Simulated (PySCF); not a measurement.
# CaI: changing the method, part 2 of 3

PySCF 2.14.0; each run moves one setting of the base script, with the edits that it forces. The steps go on from the part before.

### 4 Geometry optimisation

Edit 2 changes step after the SCF: mp2 → optimize.

File input.py:

```python
from pyscf import gto, scf
from pyscf.geomopt.geometric_solver import optimize

mol = gto.M(
    atom='Ca 0 0 0; I 0 0 2.427',
    basis='def2-svp',
    ecp={'I': 'def2-svp'},
    charge=0,
    spin=1,
    symmetry=True,
    verbose=4,
)
mf = scf.UHF(mol)
mf.kernel()
mol_eq = optimize(mf, maxsteps=30)
print('optimised geometry (angstrom)')
print(mol_eq.tostring('raw'))
print('orbital energies (hartree):', [e[max(0, n-3):n+3].round(4) for e, n in zip(mf.mo_energy, mol.nelec)])
```

Started as:

```
$ OMP_NUM_THREADS=1 python input.py
```

Output:

```text
[lines on the frontier levels of each cycle are left out]
[... 48 set-up lines left out, the same as in an earlier log ...]
init E= -941.536518992081

cycle= 1 E= -972.272913816106  delta_E= -30.7  |g|= 1.58  |ddm|= 5.99
cycle= 2 E= -973.021131460015  delta_E= -0.748  |g|= 0.804  |ddm|= 4.59
cycle= 3 E= -973.347693402625  delta_E= -0.327  |g|= 0.0994  |ddm|= 1.37
cycle= 4 E= -973.360209631671  delta_E= -0.0125  |g|= 0.0254  |ddm|= 0.352
cycle= 5 E= -973.362446985305  delta_E= -0.00224  |g|= 0.0128  |ddm|= 0.163
cycle= 6 E= -973.363204824681  delta_E= -0.000758  |g|= 0.00653  |ddm|= 0.0851
cycle= 7 E= -973.363517153994  delta_E= -0.000312  |g|= 0.00383  |ddm|= 0.0524
cycle= 8 E= -973.363652361051  delta_E= -0.000135  |g|= 0.00142  |ddm|= 0.0462
cycle= 9 E= -973.363670452978  delta_E= -1.81e-05  |g|= 0.000335  |ddm|= 0.0199
cycle= 10 E= -973.363670978761  delta_E= -5.26e-07  |g|= 6.77e-05  |ddm|= 0.00414
cycle= 11 E= -973.363670989732  delta_E= -1.1e-08  |g|= 1.58e-05  |ddm|= 0.000846
cycle= 12 E= -973.363670990361  delta_E= -6.29e-10  |g|= 5.07e-06  |ddm|= 0.00015
Extra cycle  E= -973.363670990411  delta_E= -5e-11  |g|= 2.52e-06  |ddm|= 2.21e-05
converged SCF energy = -973.363670990411  <S^2> = 0.75083255  2S+1 = 2.0008324
Create scanner for <class 'pyscf.grad.uhf.Gradients'>
Create scanner for <class 'pyscf.scf.uhf_symm.SymAdaptedUHF'>
input.py

Current date and time:

#|     Arguments passed to driver run_optimizer():      |#
logIni                    <dir>
maxiter                   30
----------------------------------------------------------
Custom engine selected.
Bonds will be generated from interatomic distances less than 1.20 times sum of covalent radii
6 internal coordinates being used (instead of 6 Cartesians)
Internal coordinate system (atoms numbered from 1):
Distance 1-2
Translation-X 1-2
Translation-Y 1-2
Translation-Z 1-2
Rotation-A 1-2
Rotation-B 1-2
Rotation-C 1-2
> ===== Optimization Info: ====
> Job type: Energy minimization
> Maximum number of optimization cycles: 30
> Initial / maximum trust radius (Angstrom): 0.100 / 0.300
> Convergence Criteria:
> Will converge when all 5 criteria are reached:
>  |Delta-E| < 1.00e-06
>  RMS-Grad  < 3.00e-04
>  Max-Grad  < 4.50e-04
>  RMS-Disp  < 1.20e-03
>  Max-Disp  < 1.80e-03
> === End Optimization Info ===

Geometry optimization cycle 1
Cartesian coordinates (Angstrom)
 Atom        New coordinates             dX        dY        dZ
  Ca   0.000000   0.000000   0.000000    0.000000  0.000000  0.000000
   I   0.000000   0.000000   2.427000    0.000000  0.000000  0.000000

WARN: Mole.unit (angstrom) is changed to Bohr

New geometry
   1 Ca     0.000000000000   0.000000000000   0.000000000000 AA    0.000000000000   0.000000000000   0.000000000000 Bohr
   2 I      0.000000000000   0.000000000000   2.427000000000 AA    0.000000000000   0.000000000000   4.586365304319 Bohr

******** <class 'pyscf.scf.hf.SymAdaptedUHF_Scanner'> ********
method = SymAdaptedUHF_Scanner
initial guess = minao
damping factor = 0
level_shift factor = 0
DIIS = <class 'pyscf.scf.diis.CDIIS'>
diis_start_cycle = 1
diis_space = 8
diis_damp = 0
SCF conv_tol = 1e-09
SCF conv_tol_grad = None
SCF max_cycles = 50
direct_scf = True
direct_scf_tol = 1e-13
number electrons alpha = 23  beta = 22
Freeze 0 electrons in irreps []
    45 free electrons in irreps A1 E1x E1y E2x E2y
Set gradient conv threshold to 3.16228e-05
init E= -973.363670990411
cycle= 1 E= -973.363670990421  delta_E= -1.09e-11  |g|= 1.32e-06  |ddm|= 1.12e-05
Extra cycle  E= -973.363670990426  delta_E= -4.55e-12  |g|= 6.96e-07  |ddm|= 5.84e-06
converged SCF energy = -973.363670990426  <S^2> = 0.75083237  2S+1 = 2.0008322

******** <class 'pyscf.grad.rhf.Gradients_Scanner'> for <class 'pyscf.scf.hf.SymAdaptedUHF_Scanner'> ********
unit = Eh/Bohr
--------------- SymAdaptedUHF_Scanner gradients ---------------
         x                y                z
0 Ca     0.0000000000     0.0000000000     0.1292724030
1 I     0.0000000000     0.0000000000    -0.1292724030
----------------------------------------------
cycle 1: E = -973.36367099  dE = -973.364  norm(grad) = 0.182819
Step    0 : Gradient = 1.293e-01/1.293e-01 (rms/max) Energy = -973.3636709904
Hessian Eigenvalues: 5.00000e-02 5.00000e-02 5.00000e-02 ... 5.00000e-02 5.00000e-02 1.08566e-01

Geometry optimization cycle 2
Cartesian coordinates (Angstrom)
 Atom        New coordinates             dX        dY        dZ
  Ca   0.000000   0.000000  -0.100000    0.000000  0.000000 -0.100000
   I   0.000000   0.000000   2.527000    0.000000  0.000000  0.100000
New geometry
   1 Ca     0.000000000000   0.000000000000  -0.100000000003 AA    0.000000000000   0.000000000000  -0.188972612462 Bohr
   2 I      0.000000000000   0.000000000000   2.527000000003 AA    0.000000000000   0.000000000000   4.775337916782 Bohr

******** <class 'pyscf.scf.hf.SymAdaptedUHF_Scanner'> ********
method = SymAdaptedUHF_Scanner
initial guess = minao
damping factor = 0
level_shift factor = 0
DIIS = <class 'pyscf.scf.diis.CDIIS'>
diis_start_cycle = 1
diis_space = 8
diis_damp = 0
SCF conv_tol = 1e-09
SCF conv_tol_grad = None
SCF max_cycles = 50
direct_scf = True
direct_scf_tol = 1e-13
number electrons alpha = 23  beta = 22
Freeze 0 electrons in irreps []
    45 free electrons in irreps A1 E1x E1y E2x E2y
Set gradient conv threshold to 3.16228e-05
init E= -973.398973299991
cycle= 1 E= -973.396323716076  delta_E= 0.00265  |g|= 0.0168  |ddm|= 0.191
cycle= 2 E= -973.396699009481  delta_E= -0.000375  |g|= 0.00547  |ddm|= 0.0923
cycle= 3 E= -973.39675929979  delta_E= -6.03e-05  |g|= 0.00254  |ddm|= 0.0257
cycle= 4 E= -973.396778129029  delta_E= -1.88e-05  |g|= 0.00102  |ddm|= 0.0173
cycle= 5 E= -973.396784572063  delta_E= -6.44e-06  |g|= 0.000573  |ddm|= 0.0088
cycle= 6 E= -973.39678742619  delta_E= -2.85e-06  |g|= 0.000246  |ddm|= 0.00606
cycle= 7 E= -973.396788002885  delta_E= -5.77e-07  |g|= 5.24e-05  |ddm|= 0.00348
cycle= 8 E= -973.396788015365  delta_E= -1.25e-08  |g|= 1.93e-05  |ddm|= 0.000503
cycle= 9 E= -973.396788016686  delta_E= -1.32e-09  |g|= 4.86e-06  |ddm|= 0.000205
cycle= 10 E= -973.396788016736  delta_E= -5e-11  |g|= 1.09e-06  |ddm|= 4.34e-05
Extra cycle  E= -973.396788016739  delta_E= -2.73e-12  |g|= 5.18e-07  |ddm|= 3.82e-06
converged SCF energy = -973.396788016739  <S^2> = 0.7507432  2S+1 = 2.0007431

******** <class 'pyscf.grad.rhf.Gradients_Scanner'> for <class 'pyscf.scf.hf.SymAdaptedUHF_Scanner'> ********
unit = Eh/Bohr
--------------- SymAdaptedUHF_Scanner gradients ---------------
         x                y                z
0 Ca     0.0000000000     0.0000000000     0.0536322076
1 I     0.0000000000     0.0000000000    -0.0536322076
----------------------------------------------
cycle 2: E = -973.396788017  dE = -0.033117  norm(grad) = 0.0758474
Step    1 : Displace = 1.000e-01/1.000e-01 (rms/max) Trust = 1.000e-01 (=) Grad = 5.363e-02/5.363e-02 (rms/max) E (change) = -973.3967880167 (-3.312e-02) Quality = 0.806
Hessian Eigenvalues: 5.00000e-02 5.00000e-02 5.00000e-02 ... 5.00000e-02 5.00000e-02 2.00135e-01

Geometry optimization cycle 3
Cartesian coordinates (Angstrom)
 Atom        New coordinates             dX        dY        dZ
  Ca   0.000000   0.000000  -0.170904    0.000000  0.000000 -0.070904
   I   0.000000   0.000000   2.597904    0.000000  0.000000  0.070904
New geometry
   1 Ca     0.000000000000   0.000000000000  -0.170904374652 AA    0.000000000000   0.000000000000  -0.322962461582 Bohr
   2 I      0.000000000000   0.000000000000   2.597904374651 AA    0.000000000000   0.000000000000   4.909327765900 Bohr

******** <class 'pyscf.scf.hf.SymAdaptedUHF_Scanner'> ********
method = SymAdaptedUHF_Scanner
initial guess = minao
damping factor = 0
level_shift factor = 0
DIIS = <class 'pyscf.scf.diis.CDIIS'>
diis_start_cycle = 1
diis_space = 8
diis_damp = 0
SCF conv_tol = 1e-09
SCF conv_tol_grad = None
SCF max_cycles = 50
direct_scf = True
direct_scf_tol = 1e-13
number electrons alpha = 23  beta = 22
Freeze 0 electrons in irreps []
    45 free electrons in irreps A1 E1x E1y E2x E2y
Set gradient conv threshold to 3.16228e-05
init E= -973.39840181149
cycle= 1 E= -973.406493600647  delta_E= -0.00809  |g|= 0.00855  |ddm|= 0.105
cycle= 2 E= -973.406607337672  delta_E= -0.000114  |g|= 0.00308  |ddm|= 0.0461
cycle= 3 E= -973.406626631146  delta_E= -1.93e-05  |g|= 0.00141  |ddm|= 0.0153
cycle= 4 E= -973.406631709217  delta_E= -5.08e-06  |g|= 0.000559  |ddm|= 0.00816
cycle= 5 E= -973.406633551057  delta_E= -1.84e-06  |g|= 0.000296  |ddm|= 0.00465
cycle= 6 E= -973.406634287397  delta_E= -7.36e-07  |g|= 0.000125  |ddm|= 0.00298
cycle= 7 E= -973.406634433593  delta_E= -1.46e-07  |g|= 2.9e-05  |ddm|= 0.00168
cycle= 8 E= -973.406634438653  delta_E= -5.06e-09  |g|= 1.02e-05  |ddm|= 0.000321
cycle= 9 E= -973.406634438976  delta_E= -3.22e-10  |g|= 2.72e-06  |ddm|= 8.11e-05
Extra cycle  E= -973.40663443899  delta_E= -1.41e-11  |g|= 1.41e-06  |ddm|= 8.78e-06
converged SCF energy = -973.40663443899  <S^2> = 0.75072354  2S+1 = 2.0007234

******** <class 'pyscf.grad.rhf.Gradients_Scanner'> for <class 'pyscf.scf.hf.SymAdaptedUHF_Scanner'> ********
unit = Eh/Bohr
--------------- SymAdaptedUHF_Scanner gradients ---------------
         x                y                z
0 Ca     0.0000000000     0.0000000000     0.0221472858
1 I     0.0000000000     0.0000000000    -0.0221472858
----------------------------------------------
cycle 3: E = -973.406634439  dE = -0.00984642  norm(grad) = 0.031321
Step    2 : Displace = 7.090e-02/7.090e-02 (rms/max) Trust = 1.414e-01 (+) Grad = 2.215e-02/2.215e-02 (rms/max) E (change) = -973.4066344390 (-9.846e-03) Quality = 1.370
Hessian Eigenvalues: 5.00000e-02 5.00000e-02 5.00000e-02 ... 5.00000e-02 5.00000e-02 1.17490e-01

Geometry optimization cycle 4
Cartesian coordinates (Angstrom)
 Atom        New coordinates             dX        dY        dZ
  Ca   0.000000   0.000000  -0.220780    0.000000  0.000000 -0.049876
   I   0.000000   0.000000   2.647780    0.000000  0.000000  0.049876
New geometry
   1 Ca     0.000000000000   0.000000000000  -0.220780294998 AA    0.000000000000   0.000000000000  -0.417214291247 Bohr
   2 I      0.000000000000   0.000000000000   2.647780294998 AA    0.000000000000   0.000000000000   5.003579595565 Bohr

******** <class 'pyscf.scf.hf.SymAdaptedUHF_Scanner'> ********
method = SymAdaptedUHF_Scanner
initial guess = minao
damping factor = 0
level_shift factor = 0
DIIS = <class 'pyscf.scf.diis.CDIIS'>
diis_start_cycle = 1
diis_space = 8
diis_damp = 0
SCF conv_tol = 1e-09
SCF conv_tol_grad = None
SCF max_cycles = 50
direct_scf = True
direct_scf_tol = 1e-13
number electrons alpha = 23  beta = 22
Freeze 0 electrons in irreps []
    45 free electrons in irreps A1 E1x E1y E2x E2y
Set gradient conv threshold to 3.16228e-05
init E= -973.40079158755
cycle= 1 E= -973.409253228558  delta_E= -0.00846  |g|= 0.00547  |ddm|= 0.0622
cycle= 2 E= -973.409297240529  delta_E= -4.4e-05  |g|= 0.00209  |ddm|= 0.0257
cycle= 3 E= -973.409304042835  delta_E= -6.8e-06  |g|= 0.000866  |ddm|= 0.00831
cycle= 4 E= -973.409306153651  delta_E= -2.11e-06  |g|= 0.000335  |ddm|= 0.00526
cycle= 5 E= -973.409306786167  delta_E= -6.33e-07  |g|= 0.00017  |ddm|= 0.00273
cycle= 6 E= -973.409307008987  delta_E= -2.23e-07  |g|= 7.55e-05  |ddm|= 0.00157
cycle= 7 E= -973.409307059348  delta_E= -5.04e-08  |g|= 2.49e-05  |ddm|= 0.000903
cycle= 8 E= -973.409307063284  delta_E= -3.94e-09  |g|= 7.94e-06  |ddm|= 0.000271
cycle= 9 E= -973.409307063549  delta_E= -2.65e-10  |g|= 2.24e-06  |ddm|= 6.61e-05
Extra cycle  E= -973.40930706356  delta_E= -1.11e-11  |g|= 1.29e-06  |ddm|= 8.12e-06
converged SCF energy = -973.40930706356  <S^2> = 0.75072878  2S+1 = 2.0007286

******** <class 'pyscf.grad.rhf.Gradients_Scanner'> for <class 'pyscf.scf.hf.SymAdaptedUHF_Scanner'> ********
unit = Eh/Bohr
--------------- SymAdaptedUHF_Scanner gradients ---------------
         x                y                z
0 Ca     0.0000000000     0.0000000000     0.0069975170
1 I     0.0000000000     0.0000000000    -0.0069975170
----------------------------------------------
cycle 4: E = -973.409307064  dE = -0.00267262  norm(grad) = 0.00989598
Step    3 : Displace = 4.988e-02/4.988e-02 (rms/max) Trust = 2.000e-01 (+) Grad = 6.998e-03/6.998e-03 (rms/max) E (change) = -973.4093070636 (-2.673e-03) Quality = 1.280
Hessian Eigenvalues: 5.00000e-02 5.00000e-02 5.00000e-02 ... 5.00000e-02 5.00000e-02 8.03686e-02

Geometry optimization cycle 5
Cartesian coordinates (Angstrom)
 Atom        New coordinates             dX        dY        dZ
  Ca   0.000000   0.000000  -0.243817    0.000000  0.000000 -0.023037
   I   0.000000   0.000000   2.670817    0.000000  0.000000  0.023037
New geometry
   1 Ca     0.000000000000   0.000000000000  -0.243817452009 AA    0.000000000000   0.000000000000  -0.460748208687 Bohr
   2 I      0.000000000000   0.000000000000   2.670817452009 AA    0.000000000000   0.000000000000   5.047113513006 Bohr

******** <class 'pyscf.scf.hf.SymAdaptedUHF_Scanner'> ********
method = SymAdaptedUHF_Scanner
initial guess = minao
damping factor = 0
level_shift factor = 0
DIIS = <class 'pyscf.scf.diis.CDIIS'>
diis_start_cycle = 1
diis_space = 8
diis_damp = 0
SCF conv_tol = 1e-09
SCF conv_tol_grad = None
SCF max_cycles = 50
direct_scf = True
direct_scf_tol = 1e-13
number electrons alpha = 23  beta = 22
Freeze 0 electrons in irreps []
    45 free electrons in irreps A1 E1x E1y E2x E2y
Set gradient conv threshold to 3.16228e-05
init E= -973.405031338452
cycle= 1 E= -973.409659009769  delta_E= -0.00463  |g|= 0.0025  |ddm|= 0.0262
cycle= 2 E= -973.409667411265  delta_E= -8.4e-06  |g|= 0.000969  |ddm|= 0.0105
cycle= 3 E= -973.409668613314  delta_E= -1.2e-06  |g|= 0.000366  |ddm|= 0.00327
cycle= 4 E= -973.409669014869  delta_E= -4.02e-07  |g|= 0.000141  |ddm|= 0.00229
cycle= 5 E= -973.409669123522  delta_E= -1.09e-07  |g|= 6.95e-05  |ddm|= 0.00114
cycle= 6 E= -973.40966915887  delta_E= -3.53e-08  |g|= 3.19e-05  |ddm|= 0.000612
cycle= 7 E= -973.409669167452  delta_E= -8.58e-09  |g|= 1.16e-05  |ddm|= 0.000359
cycle= 8 E= -973.409669168345  delta_E= -8.93e-10  |g|= 3.55e-06  |ddm|= 0.000129
Extra cycle  E= -973.409669168382  delta_E= -3.68e-11  |g|= 2.14e-06  |ddm|= 1.39e-05
converged SCF energy = -973.409669168382  <S^2> = 0.75073678  2S+1 = 2.0007366

******** <class 'pyscf.grad.rhf.Gradients_Scanner'> for <class 'pyscf.scf.hf.SymAdaptedUHF_Scanner'> ********
unit = Eh/Bohr
--------------- SymAdaptedUHF_Scanner gradients ---------------
         x                y                z
0 Ca     0.0000000000     0.0000000000     0.0014553986
1 I     0.0000000000     0.0000000000    -0.0014553986
----------------------------------------------
cycle 5: E = -973.409669168  dE = -0.000362105  norm(grad) = 0.00205824
Step    4 : Displace = 2.304e-02/2.304e-02 (rms/max) Trust = 2.828e-01 (+) Grad = 1.455e-03/1.455e-03 (rms/max) E (change) = -973.4096691684 (-3.621e-04) Quality = 1.189
Hessian Eigenvalues: 5.00000e-02 5.00000e-02 5.00000e-02 ... 5.00000e-02 5.00000e-02 6.36529e-02

Geometry optimization cycle 6
Cartesian coordinates (Angstrom)
 Atom        New coordinates             dX        dY        dZ
  Ca   0.000000   0.000000  -0.249867    0.000000  0.000000 -0.006050
   I   0.000000   0.000000   2.676867    0.000000  0.000000  0.006050
New geometry
   1 Ca     0.000000000000   0.000000000000  -0.249867168819 AA    0.000000000000   0.000000000000  -0.472180516589 Bohr
   2 I      0.000000000000   0.000000000000   2.676867168817 AA    0.000000000000   0.000000000000   5.058545820904 Bohr

******** <class 'pyscf.scf.hf.SymAdaptedUHF_Scanner'> ********
method = SymAdaptedUHF_Scanner
initial guess = minao
damping factor = 0
level_shift factor = 0
DIIS = <class 'pyscf.scf.diis.CDIIS'>
diis_start_cycle = 1
diis_space = 8
diis_damp = 0
SCF conv_tol = 1e-09
SCF conv_tol_grad = None
SCF max_cycles = 50
direct_scf = True
direct_scf_tol = 1e-13
number electrons alpha = 23  beta = 22
Freeze 0 electrons in irreps []
    45 free electrons in irreps A1 E1x E1y E2x E2y
Set gradient conv threshold to 3.16228e-05
init E= -973.408391238513
cycle= 1 E= -973.409686524298  delta_E= -0.0013  |g|= 0.000659  |ddm|= 0.00665
cycle= 2 E= -973.409687082386  delta_E= -5.58e-07  |g|= 0.000256  |ddm|= 0.00262
cycle= 3 E= -973.409687159953  delta_E= -7.76e-08  |g|= 9.26e-05  |ddm|= 0.000811
cycle= 4 E= -973.409687186245  delta_E= -2.63e-08  |g|= 3.59e-05  |ddm|= 0.000583
cycle= 5 E= -973.409687193204  delta_E= -6.96e-09  |g|= 1.75e-05  |ddm|= 0.000288
cycle= 6 E= -973.409687195418  delta_E= -2.21e-09  |g|= 8.09e-06  |ddm|= 0.000153
cycle= 7 E= -973.409687195962  delta_E= -5.44e-10  |g|= 3.02e-06  |ddm|= 8.94e-05
Extra cycle  E= -973.409687195993  delta_E= -3.09e-11  |g|= 1.87e-06  |ddm|= 1.22e-05
converged SCF energy = -973.409687195993  <S^2> = 0.75073932  2S+1 = 2.0007392

******** <class 'pyscf.grad.rhf.Gradients_Scanner'> for <class 'pyscf.scf.hf.SymAdaptedUHF_Scanner'> ********
unit = Eh/Bohr
--------------- SymAdaptedUHF_Scanner gradients ---------------
         x                y                z
0 Ca     0.0000000000     0.0000000000     0.0001299297
1 I     0.0000000000     0.0000000000    -0.0001299297
----------------------------------------------
cycle 6: E = -973.409687196  dE = -1.80276e-05  norm(grad) = 0.000183748
Step    5 : Displace = 6.050e-03/6.050e-03 (rms/max) Trust = 3.000e-01 (+) Grad = 1.299e-04/1.299e-04 (rms/max) E (change) = -973.4096871960 (-1.803e-05) Quality = 1.083
Hessian Eigenvalues: 5.00000e-02 5.00000e-02 5.00000e-02 ... 5.00000e-02 5.00000e-02 5.79703e-02

Geometry optimization cycle 7
Cartesian coordinates (Angstrom)
 Atom        New coordinates             dX        dY        dZ
  Ca   0.000000   0.000000  -0.250460    0.000000  0.000000 -0.000593
   I   0.000000   0.000000   2.677460    0.000000  0.000000  0.000593
New geometry
   1 Ca     0.000000000000   0.000000000000  -0.250460195041 AA    0.000000000000   0.000000000000  -0.473301173733 Bohr
   2 I      0.000000000000   0.000000000000   2.677460195041 AA    0.000000000000   0.000000000000   5.059666478051 Bohr

******** <class 'pyscf.scf.hf.SymAdaptedUHF_Scanner'> ********
method = SymAdaptedUHF_Scanner
initial guess = minao
damping factor = 0
level_shift factor = 0
DIIS = <class 'pyscf.scf.diis.CDIIS'>
diis_start_cycle = 1
diis_space = 8
diis_damp = 0
SCF conv_tol = 1e-09
SCF conv_tol_grad = None
SCF max_cycles = 50
direct_scf = True
direct_scf_tol = 1e-13
number electrons alpha = 23  beta = 22
Freeze 0 electrons in irreps []
    45 free electrons in irreps A1 E1x E1y E2x E2y
Set gradient conv threshold to 3.16228e-05
init E= -973.409558218617
cycle= 1 E= -973.409687338251  delta_E= -0.000129  |g|= 6.47e-05  |ddm|= 0.000646
cycle= 2 E= -973.409687343626  delta_E= -5.37e-09  |g|= 2.53e-05  |ddm|= 0.000253
cycle= 3 E= -973.409687344393  delta_E= -7.68e-10  |g|= 9.26e-06  |ddm|= 7.87e-05
Extra cycle  E= -973.409687344638  delta_E= -2.45e-10  |g|= 4.76e-06  |ddm|= 4.69e-05
converged SCF energy = -973.409687344638  <S^2> = 0.75073943  2S+1 = 2.0007393

******** <class 'pyscf.grad.rhf.Gradients_Scanner'> for <class 'pyscf.scf.hf.SymAdaptedUHF_Scanner'> ********
unit = Eh/Bohr
--------------- SymAdaptedUHF_Scanner gradients ---------------
         x                y                z
0 Ca     0.0000000000     0.0000000000     0.0000017717
1 I     0.0000000000     0.0000000000    -0.0000017717
----------------------------------------------
cycle 7: E = -973.409687345  dE = -1.48645e-07  norm(grad) = 2.50555e-06
Step    6 : Displace = 5.930e-04/5.930e-04 (rms/max) Trust = 3.000e-01 (=) Grad = 1.772e-06/1.772e-06 (rms/max) E (change) = -973.4096873446 (-1.486e-07) Quality = 1.021
Hessian Eigenvalues: 5.00000e-02 5.00000e-02 5.00000e-02 ... 5.00000e-02 5.00000e-02 5.79703e-02
Converged! =D

    #| If this code has benefited your research, please support us by citing: |#
    #| Wang, L.-P.; Song, C.C. (2016) "Geometry optimization made simple with |#
    #| translation and rotation coordinates", J. Chem, Phys. 144, 214108.     |#
    #|                                     |#
optimised geometry (angstrom)
Ca          0.00000000        0.00000000       -0.25046020
I           0.00000000        0.00000000        2.67746020
orbital energies (hartree): [array([-0.3655, -0.3655, -0.2058,  0.0632,  0.0632,  0.0685]), array([-0.3833, -0.3655, -0.3655,  0.0051,  0.1116,  0.1182])]
```

Run time: 13 s. Hardware: 1 thread of Intel Xeon 6975P-C, shared host.

This run: at the starting geometry E(SCF) = -973.363671 Eh (no change), 12 cycles, ⟨S²⟩ = 0.751, optimised bond 2.928 Å in 7 steps; the optimisation lowers the energy by 1.252 eV.

Step by step:

```
step  energy from step 1 (hartree)
   1                      0.000000
   2                     -0.033117
   3                     -0.042963
   4                     -0.045636
   5                     -0.045998
   6                     -0.046016
   7                     -0.046016
```

The bond:

```
  bond  before (Å)  after (Å)  change (Å)
Ca1–I2       2.427      2.928      +0.501
```

(Part 2 of 3 ends here.)
